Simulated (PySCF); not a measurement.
# C3H9BF3P ([BF3(PMe3)]): the cost of one run

Computed with PySCF 2.14.0, with density-fitted response routines of our own, on a single molecule in the gas phase. Atoms count from 0, in the outputs and in this text.

### Step 1. Starting geometry

17 atoms, charge 0, multiplicity 1; geometry from: GFN2-xTB. The atoms were then displaced at random by about 0.01 Å, so the start is not that level's minimum.

Bonds of the start (Å): C0–P1 1.81, P1–C2 1.83, P1–C3 1.81, P1–B4 2.09, B4–F5 1.35, B4–F6 1.38, B4–F7 1.34, C0–H8 1.13, C0–H9 1.07, C0–H10 1.08, C2–H11 1.12, C2–H12 1.10, C2–H13 1.08, C3–H14 1.06, C3–H15 1.09, C3–H16 1.12.

### Step 2. Relaxing the molecule at PBE0-D3(BJ)/def2-SVP

What the job is given:

```
{"job": {"xc": "PBE0", "basis": "def2-SVP", "d3": "d3bj", "grid": 1, "shake": 0.01, "kind": "geom"}, "charge": 0, "multiplicity": 1}
C     -1.372130    -0.411840    -1.085060
P      0.033230    -0.033770    -0.009970
C      0.340090     1.751520    -0.268210
C     -0.607870    -0.126950     1.683930
B      1.693200    -1.260630    -0.356090
F      2.030860    -1.028880    -1.644820
F      2.642780    -0.829940     0.540800
F      1.270500    -2.510630    -0.111010
H     -2.223960     0.288180    -0.850190
H     -1.702010    -1.421410    -0.925610
H     -1.095270    -0.270600    -2.117880
H      1.161960     2.066090     0.420860
H     -0.564390     2.351100    -0.079450
H      0.677320     1.911420    -1.276670
H      0.132190     0.142000     2.394650
H     -0.934650    -1.143730     1.895680
H     -1.498350     0.539910     1.799230
```

Run with:

```console
$ OMP_NUM_THREADS=1 python probes_run.py task.json out
```

This one command runs all jobs of the session in turn.

**Question.** How long does this first job take on 1 thread of Arm Neoverse V1, shared host, and how much memory does it need?

About 2.3 min, with a peak of 0.67 GiB.
